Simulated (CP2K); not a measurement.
# GeH3Cl (GeClH3) at PM3

What is the vertical electron affinity of GeH3Cl (GeClH3) at PM3? 

The results are computed with CP2K 2026.2.

2 further runs of the same task are left out: 2 set aside as unsound or not needed.

### Step 1. The system as given

GeH3Cl: 5 atoms, total charge 0, spin state singlet. SMILES: `[H][Ge]([H])([H])[Cl]`. The shape comes from GFN2-xTB, which is rough for such elements, and wasn't checked as a minimum.

Bond lengths: Ge1–Cl2 2.085 Å, Ge1–H3 1.500 Å, Ge1–H4 1.500 Å, Ge1–H5 1.500 Å. Angles: Cl2–Ge1–H3 108.9°, Cl2–Ge1–H4 108.9°, Cl2–Ge1–H5 109.0°, H3–Ge1–H4 110.0°, H3–Ge1–H5 110.0°, H4–Ge1–H5 110.0°.

### Step 2. The energy at PM3

qs.inp

```
&GLOBAL
   PROJECT qs
   RUN_TYPE ENERGY
   PRINT_LEVEL MEDIUM
&END GLOBAL

&FORCE_EVAL
   METHOD Quickstep
   &DFT
      &QS
         METHOD PM3
         EPS_DEFAULT 1.0E-10
         &SE
            &COULOMB
               CUTOFF [angstrom] 50
               RC_RANGE [angstrom] 0
            &END COULOMB
            &EXCHANGE
               CUTOFF [angstrom] 50
               RC_RANGE [angstrom] 0
            &END EXCHANGE
         &END SE
      &END QS
      &POISSON
         PERIODIC NONE
         POISSON_SOLVER ANALYTIC
      &END POISSON
      &SCF
         SCF_GUESS ATOMIC
         EPS_SCF 1.0E-06
         MAX_SCF 100
         ADDED_MOS 8
         &DIAGONALIZATION
            ALGORITHM STANDARD
         &END DIAGONALIZATION
         &MIXING
            METHOD DIRECT_P_MIXING
            ALPHA 0.4
         &END MIXING
      &END SCF
      # extra output
      &PRINT
         &MOMENTS
            PERIODIC F
            REFERENCE COM
            MAX_MOMENT 1
         &END MOMENTS
         &MO ON
            ENERGIES T
            OCCUPATION_NUMBERS T
            NDIGITS 6
            &EACH
               QS_SCF 0
            &END EACH
            ADD_LAST NUMERIC
         &END MO
         &HIRSHFELD OFF
         &END HIRSHFELD
      &END PRINT
   &END DFT
   # atoms, cell and kinds
   &SUBSYS
      &CELL
         ABC 14.1 14.5 14.6
         PERIODIC NONE
      &END CELL
      &COORD
         Ge    -0.000930     0.001050    -0.125220
         Cl     0.012430    -0.018860     1.959980
         H      1.414720     0.010340    -0.620760
         H     -0.717310     1.232700    -0.593990
         H     -0.708910    -1.225240    -0.620000
      &END COORD
      &TOPOLOGY
         &CENTER_COORDINATES
         &END CENTER_COORDINATES
      &END TOPOLOGY
   &END SUBSYS
&END FORCE_EVAL
```

Started as:

```console
$ OMP_NUM_THREADS=1 cp2k.psmp -i qs.inp > qs.out 2>&1
```

Output (excerpt; [...] marks lines left out):

```text
CP2K| version string:                                       CP2K version 2026.2
[...]
 GLOBAL| Method name                                                        CP2K
[...]
 GLOBAL| Run type                                                         ENERGY
[...]
 *** WARNING in qs_environment.F:2210 :: More added MOs requested than     ***
 *** available. The full set of unoccupied MOs will be used. Use           ***
 *** 'ADDED_MOS -1' to always use all available MOs and to get rid of this ***
[...]
                             - Atoms:                                          5
[...]
                             - Spherical basis functions:                     11
[...]
 Number of electrons:                                                         14
[...]
     1 P_Mix/Diag. 0.40E+00    0.0     0.78601318       -14.5474233264 -1.45E+01
[...]
    17 DIIS/Diag.  0.29E-07    0.0     0.00000022       -16.5584319981 -2.95E-12
  *** SCF run converged in    17 steps ***
  Core-core repulsion energy [eV]:                            342.43030709716481
  Core Hamiltonian energy [eV]:                              -665.55138693322976
  Two-electron integral energy [eV]:                         -254.91353865313093
  Electronic energy [eV]:                                    -793.00815625979521
  Total energy [eV]:                                         -450.57784916263046
  Atomic reference energy [eV]:                               450.34679304444364
  Heat of formation [kcal/mol]:                                -5.32828108745801
[...]
 SE_DIPOLE| Moment [Debye]          0.01423407      -0.02103276       2.23712372
 SE_DIPOLE| Derivative [a.u.]       0.00000000       0.00000000       0.00000000
 ENERGY| Total FORCE_EVAL ( QS ) energy [hartree]            -16.558431998087023
[...]
```

Run time: 0.26 s. Hardware: 1 thread of Arm Neoverse V1, shared host.

### Step 3. The doublet anion, same level

gas.inp

```
&GLOBAL
  PROJECT_NAME gas
  RUN_TYPE ENERGY
  PRINT_LEVEL MEDIUM
&END GLOBAL

&FORCE_EVAL
  METHOD Quickstep
  &DFT
    CHARGE -1
    MULTIPLICITY 2
    SPIN_POLARIZED T
    &QS
      METHOD PM3
      EPS_DEFAULT 1.0E-10
      &SE
        &COULOMB
          CUTOFF [angstrom] 50
          RC_RANGE [angstrom] 0
        &END COULOMB
        &EXCHANGE
          CUTOFF [angstrom] 50
          RC_RANGE [angstrom] 0
        &END EXCHANGE
      &END SE
    &END QS
    &POISSON
      PERIODIC NONE
      POISSON_SOLVER ANALYTIC
    &END POISSON
    &SCF
      SCF_GUESS ATOMIC
      EPS_SCF 1.0E-06
      MAX_SCF 150
      ADDED_MOS 2
      &DIAGONALIZATION
        ALGORITHM STANDARD
      &END DIAGONALIZATION
      &MIXING
        METHOD DIRECT_P_MIXING
        ALPHA 0.4
      &END MIXING
    &END SCF
    &PRINT
      &MOMENTS
        PERIODIC F
        REFERENCE COM
        MAX_MOMENT 1
      &END MOMENTS
      &MO ON
        ENERGIES T
        OCCUPATION_NUMBERS T
        NDIGITS 6
        &EACH
          QS_SCF 0
        &END EACH
        ADD_LAST NUMERIC
      &END MO
      &HIRSHFELD OFF
      &END HIRSHFELD
    &END PRINT
  &END DFT
  &SUBSYS
    &CELL
      ABC 14.1 14.5 14.6
      PERIODIC NONE
    &END CELL
    &COORD
      Ge    -0.000930     0.001050    -0.125220
      Cl     0.012430    -0.018860     1.959980
      H      1.414720     0.010340    -0.620760
      H     -0.717310     1.232700    -0.593990
      H     -0.708910    -1.225240    -0.620000
    &END COORD
    &TOPOLOGY
      &CENTER_COORDINATES
      &END CENTER_COORDINATES
    &END TOPOLOGY
  &END SUBSYS
&END FORCE_EVAL
```

Started as:

```console
$ OMP_NUM_THREADS=1 cp2k.psmp -i gas.inp -o gas.out
```

Output (excerpt; [...] marks lines left out):

```text
CP2K| version string:                                       CP2K version 2026.2
[...]
 GLOBAL| Method name                                                        CP2K
[...]
 GLOBAL| Run type                                                         ENERGY
[...]
                             - Atoms:                                          5
[...]
                             - Spherical basis functions:                     11
[...]
 Number of electrons:                                                          8
[...]
     1 P_Mix/Diag. 0.40E+00    0.0     0.45424006       -14.8571259931 -1.49E+01
[...]
    18 DIIS/Diag.  0.45E-06    0.0     0.00000084       -16.5960127599 -6.29E-12
  *** SCF run converged in    18 steps ***
  Core-core repulsion energy [eV]:                            342.43030709716481
  Core Hamiltonian energy [eV]:                              -697.27385161583777
  Two-electron integral energy [eV]:                         -193.51385836037045
  Electronic energy [eV]:                                    -794.03078079602290
  Total energy [eV]:                                         -451.60047369885814
  Atomic reference energy [eV]:                               450.34679304444364
  Heat of formation [kcal/mol]:                               -28.91056498762995
[...]
 SE_DIPOLE| Moment [Debye]          0.01511219      -0.02172908       2.39867923
 SE_DIPOLE| Derivative [a.u.]       0.00000000       0.00000000       0.00000000
 ENERGY| Total FORCE_EVAL ( QS ) energy [hartree]            -16.596012759933551
[...]
```

Run time: 0.26 s. Hardware: 1 thread of Arm Neoverse V1, shared host.

### Step 4. Results

Level: PM3.

| quantity | value |
| --- | --- |
| singlet GeH3Cl: total energy | -16.55843 Eh |
| singlet GeH3Cl: dipole moment | 2.24 D |
| singlet GeH3Cl: HOMO energy | -10.55 eV |
| singlet GeH3Cl: LUMO energy | -0.76 eV |
| singlet GeH3Cl: HOMO–LUMO gap | 9.78 eV |
| singlet GeH3Cl: heat of formation | -5.3 kcal/mol |
| doublet anion: total energy | -16.59601 Eh |
| doublet anion: HOMO energy (highest over α and β) | -1.26 eV |
| doublet anion: LUMO energy (lowest over α and β) | 5.46 eV |
| doublet anion: heat of formation | -28.9 kcal/mol |
| vertical electron affinity (to the doublet anion) | 1.023 eV |

At fixed nuclei the extra electron is bound by 1.02 eV (99 kJ/mol). A minimal valence basis can't be trusted even for the sign of an electron affinity.
